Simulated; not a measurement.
# InCu3: from a guess to a relaxed structure, part 2 of 2

Aim: relax a trial structure of InCu3 and see where it ends.

DFT PBE, scalar-relativistic, plane waves, PAW. Earlier steps stand in the parts before.

### Step 4. Relaxation on the finer mesh

The end of the coarse run is made exact in the group found at a tolerance of 0.06 Å and reduced to its primitive cell.

File input.yaml:

```yaml
crystal:
  lattice:
    - [-2.5615949203, 2.5615949203, 2.5615949203]
    - [2.5615949203, -2.5615949203, 2.5615949203]
    - [2.5615949203, 2.5615949203, -2.5615949203]
  atoms:
    - { symbol: In, position: [0.0, 0.0, 0.0] }
    - { symbol: Cu, position: [0.0, 0.5, 0.5] }
    - { symbol: Cu, position: [0.5, 0.0, 0.5] }
    - { symbol: Cu, position: [0.5, 0.5, 0.0] }
basis:
  ecutwfc: 420
kpoints:
  mp_grid: { grid: [12, 12, 12] }
hamiltonian:
  xc: pbe
scf:
  occupations: { method: gaussian, width: 0.1 }
output:
  forces: true
  stress: true
  eigenvalues: true
relax:
  adjacent_minimum: "off"
  f_tol: 0.01
  max_steps: 80
  cell: { stress_tol: 0.05 }
```

Command:

```sh
> dft run input.yaml --threads 1 --pin off --max-ram 2560MiB --backend cpu --events-out ev --progress --plain --runs-dir out
```

What it wrote (excerpt; [...] marks lines left out):

```text
Warning: RAYON_NUM_THREADS=1 ignored (pool sized by the plan → 1); use --threads N
[...]
Pseudopotentials: kind: paw
Pseudopotential: In, paw, valence charge 13, recommended cutoff 420 eV (normal), In.paw
Pseudopotential: Cu, paw, valence charge 19, recommended cutoff 420 eV (normal), Cu.paw
Functional definition: PBE
[...]
Crystal: 4 atoms, lattice volume = 67.234 Å³
Basis set: ecut = 420 eV, 1289 PW (Γ), exchange–correlation on 60×60×60 points (8 copies of the dense FFT grid, shifted against one another)
Bands: 42, of which v1, the nominal top of the filled ones, is band 35 counted from 1 (34 counted from 0)
Symmetry: 48 space group operations
Space group: Im-3m (ITA 229), of the structure as read, at distance tolerance 4.1e-5 Å
k-points: 72 of 1728
[...]
SCF iter   1: F=—  HF=-25471.678625 eV  |F-HF|=—  |Δ(HF+E_count)|=         —  Δρ=1.90e-3  dr2=1.18e-3  ethr=1.77e-3  ⟨swp⟩=5.9  Hψ=10615  notcnv=0  defer=15
[...]
--- Stress (GPa, compression-positive) ---
       -0.002162       0.000000       0.000000
       -0.000000      -0.002162       0.000000
        0.000000       0.000000      -0.002162
  P = ⅓ Tr σ = -0.0022 GPa (-0.022 kbar)
--- Band table (eV; the first three rows and the last of 72) ---
[...]
--- Relaxed structure (3 steps of the walk, 3 accepted, 1 SCFs on fresh bases) ---
  F+E_penalty+E_count = -25471.67919701 eV   max|allowed force component| = 3.708e-29 eV/Å   (the final SCF, on the basis selected at the relaxed cell)
  cell:  # Å, volume = 67.6437 Å³
    - [-2.5667833203172514, 2.5667833203172514, 2.5667833203172514]
    - [2.5667833203172514, -2.5667833203172514, 2.5667833203172514]
    - [2.5667833203172514, 2.5667833203172514, -2.5667833203172514]
  atoms:
    - { symbol: In, position: [-8.688347326123475e-37, 1.517401504522892e-36, 9.422573857822149e-37] }
    - { symbol: Cu, position: [-2.0275800961538566e-35, 0.5, 0.5] }
    - { symbol: Cu, position: [0.5, -6.88773613884276e-35, 0.5] }
    - { symbol: Cu, position: [0.5, 0.5, -1.1058914522816567e-35] }
```

Wall time 35 s (1 thread of Arm Neoverse V2, shared host); peak memory 0.45 GiB.

Relaxation path:

```csv
step,E - E(step 1) (eV/cell),largest force component (eV/Å),pressure (GPa),volume (Å³)
1,0.0000,0.0000,0.46,67.23
2,-0.0004,0.0000,0.13,67.53
3,-0.0004,0.0000,0.00,67.64
4,-0.0006,0.0000,0.00,67.64
```

Step 1 is the start. Step 4 repeats the geometry before it on a plane-wave basis chosen anew for that cell, so its energy need not be comparable with the rows above.

Lengths and angles in the start's conventional setting:

|  | before | after | change |
| --- | --- | --- | --- |
| a (Å) | 5.123 | 5.134 | +0.2 % |
| b (Å) | 5.123 | 5.134 | +0.2 % |
| c (Å) | 5.123 | 5.134 | +0.2 % |
| volume (Å³/atom) | 16.81 | 16.91 | +0.6 % |
| shortest distance (Å) | 2.562 | 2.567 | +0.2 % |
| space group (0.01 Å) | Im-3m | Im-3m | same |

Forces and stress were held to the start's 48 operations: a distortion of lower symmetry was not tested.

### Step 5. A run with other settings

File input.yaml:

```yaml
crystal:
  lattice:
    - [-2.5667833203, 2.5667833203, 2.5667833203]
    - [2.5667833203, -2.5667833203, 2.5667833203]
    - [2.5667833203, 2.5667833203, -2.5667833203]
  atoms:
    - { symbol: In, position: [0.0, 0.0, 0.0] }
    - { symbol: Cu, position: [0.0, 0.5, 0.5] }
    - { symbol: Cu, position: [0.5, 0.0, 0.5] }
    - { symbol: Cu, position: [0.5, 0.5, 0.0] }
basis:
  ecutwfc: 420
kpoints:
  mp_grid: { grid: [12, 12, 12] }
hamiltonian:
  xc: pbe
scf:
  occupations: { method: gaussian, width: 0.1 }
  max_iter: 80
output:
  forces: true
  eigenvalues: true
  stress: true
total_charge: 4
```

Command:

```sh
> dft run input.yaml --threads 1 --pin off --max-ram 2560MiB --backend cpu --events-out ev --progress --plain --runs-dir out
```

What it wrote (excerpt; [...] marks lines left out):

```text
Warning: RAYON_NUM_THREADS=1 ignored (pool sized by the plan → 1); use --threads N
[...]
Pseudopotentials: kind: paw
Pseudopotential: In, paw, valence charge 13, recommended cutoff 420 eV (normal), In.paw
Pseudopotential: Cu, paw, valence charge 19, recommended cutoff 420 eV (normal), Cu.paw
Functional definition: PBE
[...]
Crystal: 4 atoms, lattice volume = 67.644 Å³
Basis set: ecut = 420 eV, 1289 PW (Γ), exchange–correlation on 60×60×60 points (8 copies of the dense FFT grid, shifted against one another)
Bands: 40, of which v1, the nominal top of the filled ones, is band 33 counted from 1 (32 counted from 0)
Symmetry: 48 space group operations
Space group: Im-3m (ITA 229), of the structure as read, at distance tolerance 4.1e-5 Å
k-points: 72 of 1728
[...]
SCF iter   1: F=—  HF=-25573.530549 eV  |F-HF|=—  |Δ(HF+E_count)|=         —  Δρ=6.05e-1  dr2=1.48e2  ethr=1.77e-3  ⟨swp⟩=5.2  Hψ=11163  notcnv=0  defer=8
[...]
SCF iter  13: F=-25515.913680 eV  HF=-25515.913680 eV  |F-HF|=4.16e-8  |Δ(HF+E_count)|=   7.94e-8  Δρ=1.04e-5  dr2=5.24e-8  ethr=1.52e-10  ⟨swp⟩=10.5  Hψ=12437  notcnv=0
[...]
SCF converged after 13 iterations
Free energy (F): -25515.913680 eV
[...]
E sigma→0 (E₀):  -25515.906269 eV
Entropy (-TS):   -0.014823 eV (-3.706 meV/atom)
Fermi energy:    9.857101 eV
[...]
--- Forces (eV/Å), atoms counted from 1 ---
  atom   1  In    -0.00000000     0.00000000    -0.00000000
  atom   2  Cu     0.00000000    -0.00000000     0.00000000
  atom   3  Cu     0.00000000    -0.00000000    -0.00000000
  atom   4  Cu     0.00000000    -0.00000000    -0.00000000
[...]
--- Stress (GPa, compression-positive) ---
       20.667064       0.000000       0.000000
        0.000000      20.667064       0.000000
       -0.000000      -0.000000      20.667064
  P = ⅓ Tr σ = 20.6671 GPa (206.671 kbar)
--- Band table (eV; the first three rows and the last of 72) ---
[...]
```

It took 14 s on 1 thread of Arm Neoverse V2, shared host; peak memory 0.42 GiB.

### Step 6. Checking the result

This run ends as converged. It gives a pressure of 21 GPa, far from the sound run.

In the input, total_charge is 4. The net charge is not the one intended, so the run treats another number of electrons.

The way back: delete total_charge (the default then holds).

```
    run     ending   energy change  pressure (GPa)  gap (eV)  force (eV/Å)  cycles  time
 step 4  converged               -             0.0      0.00          0.00       -  35 s
altered  converged  not comparable            20.7      0.00          0.00      13  14 s
```

A change of charge puts the total energy on another scale; the pressure goes from 0.0 to 20.7 GPa. A charged periodic cell is neutralised by a uniform background, so its energy and pressure also depend on the cell's size.

### Step 7. Outcome

What follows sums up all 2 parts. Changes of volume or cell count from the first structure of part 1.

| quantity | value |
| --- | --- |
| symmetry at the end (tolerance 0.05 Å) | space group Im-3m (No. 229) |
| conventional cell | a = 5.134 Å, b = 5.134 Å, c = 5.134 Å, α = 90.00°, β = 90.00°, γ = 90.00° |
| volume | 16.91 Å³/atom |
| energy over the elements | +0.42 eV/atom |
| gap on the mesh | none (metal) |

The space group Im-3m (No. 229) is kept, and the volume per atom grows by 3.3 % from the first guess. With a positive formation energy it can't be a ground state. No finished test with a distortion of lower symmetry is shown, so the end may be a saddle point.
